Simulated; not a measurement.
**wB97M-V/STO-3G run of SiH4S (sulfanylsilane)**

What is the electronic atomisation energy of SiH4S (sulfanylsilane) at wB97M-V/STO-3G? 

The results are computed with an electronic-structure code.

45 further runs of the same task are left out: 1 that didn't finish, 44 set aside as unsound or not needed.

**1. The molecule**

SiH4S: 6 atoms, total charge 0, spin state singlet. As SMILES, `[SiH3]S`. Geometry: relaxed at PBE0-D4/def2-TZVP.

Bond lengths: Si1–S2 2.137 Å, Si1–H3 1.485 Å, Si1–H4 1.482 Å, Si1–H5 1.485 Å, S2–H6 1.344 Å. Angles: Si1–S2–H6 94.7°, S2–Si1–H3 111.6°, S2–Si1–H4 104.8°, S2–Si1–H5 111.6°, H3–Si1–H4 110.0°, H3–Si1–H5 108.8°, H4–Si1–H5 110.0°.

**2. The energy at wB97M-V/STO-3G**

run.yaml

```yaml
crystal:
  periodic: [false, false, false]
  atoms:
    - {symbol: Si, position_ang: [-0.169800, -0.263400, -0.436000]}
    - {symbol: S, position_ang: [0.907300, -0.012600, 1.392800]}
    - {symbol: H, position_ang: [-1.629800, -0.074300, -0.241600]}
    - {symbol: H, position_ang: [0.108600, -1.658300, -0.852500]}
    - {symbol: H, position_ang: [0.299800, 0.681200, -1.481100]}
    - {symbol: H, position_ang: [0.526100, 1.263300, 1.572300]}
basis:
  gaussian: {orbitals: STO-3G}
hamiltonian: {xc: {name: wB97M-V}}
accuracy: high
```

Launch:

```sh
$ dft run run.yaml --threads 1 --pin off --max-ram 2610MiB --events-out events.jsonl --progress --plain --runs-dir runs
```

Log:

```text
Warning: RAYON_NUM_THREADS=1 ignored (pool sized by the plan → 1); use --threads N
Functional definition: wB97M-V
  name "wB97M-V"
  parameter omega = 0.3/bohr
  parameter cx = 0.15
  parameter cx01 = 1.007
  parameter cx10 = 0.259
  parameter css00 = 0.443
  parameter css04 = -1.437
  parameter css10 = -4.535
  parameter css20 = -3.390
  parameter css43 = 4.278
  parameter cos00 = 1.000
  parameter cos10 = 1.358
  parameter cos20 = 2.924
  parameter cos21 = -8.812
  parameter cos60 = -1.390
  parameter cos61 = 9.142
  parameter b = 6.0
  parameter c = 0.01
  gx(w, u) = 1 - cx + cx01*u + cx10*w
  gss(w, u) = css00 + css04*u^4 + css10*w + css20*w^2 + css43*w^4*u^3
  gos(w, u) = cos00 + cos10*w + (cos20 + cos21*u)*w^2 + (cos60 + cos61*u)*w^6
  exchange = spin_sum(e_x_unif_sr(omega)*gx(b97_w, b97_u_x)) + cx*exact_x_sr(omega) + exact_x_lr(omega)
  correlation = spin_sum(e_c_pw_mod_same_spin*gss(b97_w, b97_u_same))
      + integral(e_c_pw_mod_opposite_spin*gos(b97_w_opposite, b97_u_opposite)) + vv10(b, c)
388 factors; integrals over basis functions are off by at most 1.9e-8 eV
159 factors; integrals over basis functions are off by at most 1.5e-9 eV
mean field evaluation 1: about -18567.1680 eV, gradient 1.6e1 eV
mean field evaluation 2: about -18568.1020 eV, gradient 6.4e0 eV
mean field evaluation 4: about -18568.2444 eV, gradient 5.1e-2 eV
mean field evaluation 8: about -18568.1959 eV, gradient 7.6e-4 eV
mean field -18568.19585326 eV, -682.3686116322 hartree, gradient 8.2e-8 eV, S^2 0.000000; 0 other end points of the search recorded, 0 dependent functions left out
reference -18568.19585587 eV, -682.3686117280 hartree; 17, 17 occupied and 5, 5 virtual orbitals, 388 factors
Total energy: -18568.19585587 eV, -682.3686117280 hartree
```

It took 16 s on 1 thread of Arm Neoverse V2, shared host; peak memory 0.3 GiB.

**3. The H atom at the same level**

run.yaml

```yaml
basis:
  gaussian:
    orbitals: STO-3G
crystal:
  periodic: [false, false, false]
  atoms:
    - symbol: H
      position_ang: [0.000000, 0.000000, 0.000000]
magnetization:
  spin_polarized: true
  initial_magnetization: 1
hamiltonian:
  xc: {name: wB97M-V}
accuracy: high
```

Launch:

```sh
$ dft run run.yaml --threads 1 --pin off --max-ram 2610MiB --events-out events.jsonl --progress --plain --runs-dir runs
```

Log:

```text
Warning: RAYON_NUM_THREADS=1 ignored (pool sized by the plan → 1); use --threads N
Functional definition: wB97M-V
  name "wB97M-V"
  parameter omega = 0.3/bohr
  parameter cx = 0.15
  parameter cx01 = 1.007
  parameter cx10 = 0.259
  parameter css00 = 0.443
  parameter css04 = -1.437
  parameter css10 = -4.535
  parameter css20 = -3.390
  parameter css43 = 4.278
  parameter cos00 = 1.000
  parameter cos10 = 1.358
  parameter cos20 = 2.924
  parameter cos21 = -8.812
  parameter cos60 = -1.390
  parameter cos61 = 9.142
  parameter b = 6.0
  parameter c = 0.01
  gx(w, u) = 1 - cx + cx01*u + cx10*w
  gss(w, u) = css00 + css04*u^4 + css10*w + css20*w^2 + css43*w^4*u^3
  gos(w, u) = cos00 + cos10*w + (cos20 + cos21*u)*w^2 + (cos60 + cos61*u)*w^6
  exchange = spin_sum(e_x_unif_sr(omega)*gx(b97_w, b97_u_x)) + cx*exact_x_sr(omega) + exact_x_lr(omega)
  correlation = spin_sum(e_c_pw_mod_same_spin*gss(b97_w, b97_u_same))
      + integral(e_c_pw_mod_opposite_spin*gos(b97_w_opposite, b97_u_opposite)) + vv10(b, c)
1 factors; integrals over basis functions are off by at most 4.6e-10 eV
1 factors; integrals over basis functions are off by at most 2.9e-10 eV
mean field evaluation 1: about -12.4243 eV, gradient 0.0e0 eV
mean field evaluation 2: about -12.4231 eV, gradient 0.0e0 eV
mean field -12.42314868 eV, -0.4565422933 hartree, gradient 0.0e0 eV, S^2 0.750000; 0 other end points of the search recorded, 0 dependent functions left out
reference -12.42314998 eV, -0.4565423410 hartree; 1, 0 occupied and 0, 1 virtual orbitals, 1 factors
Total energy: -12.42314998 eV, -0.4565423410 hartree
```

It took 0.24 s on 1 thread of Arm Neoverse V2, shared host.

**4. The S atom**

in.yaml

```yaml
basis:
  gaussian:
    orbitals: STO-3G
crystal:
  periodic: [false, false, false]
  atoms:
    - {symbol: S, position_ang: [0.000000, 0.000000, 0.000000]}
magnetization:
  spin_polarized: true
  initial_magnetization: 2
hamiltonian:
  xc: {name: wB97M-V}
accuracy: high
```

Run the same way, it converges to -393.70975 Eh (log not shown).

**5. The Si atom, same level**

run.yaml

```yaml
crystal:
  periodic: [false, false, false]
  atoms:
    - {symbol: Si, position_ang: [0.000000, 0.000000, 0.000000]}
basis:
  gaussian:
    orbitals: STO-3G
magnetization:
  spin_polarized: true
  initial_magnetization: 2
hamiltonian:
  xc: {name: wB97M-V}
accuracy: high
```

Run the same way, it converges to -285.96702 Eh (log not shown).

**6. Results**

Level: wB97M-V/STO-3G.

| quantity | value |
| --- | --- |
| molecule: total energy | -682.36861 Eh |
| H atom: total energy | -0.45654 Eh |
| H atom: ⟨S²⟩ | 0.750 |
| S atom: total energy | -393.70975 Eh |
| S atom: ⟨S²⟩ | 2.000 |
| Si atom: total energy | -285.96702 Eh |
| Si atom: ⟨S²⟩ | 2.000 |
| electronic atomisation energy | 23.556 eV |

What this shows: Taking the molecule apart into free atoms costs 23.56 eV (2273 kJ/mol), before zero-point energy and without spin-orbit coupling. In a minimal basis such a difference can be off by several eV, whatever the method.
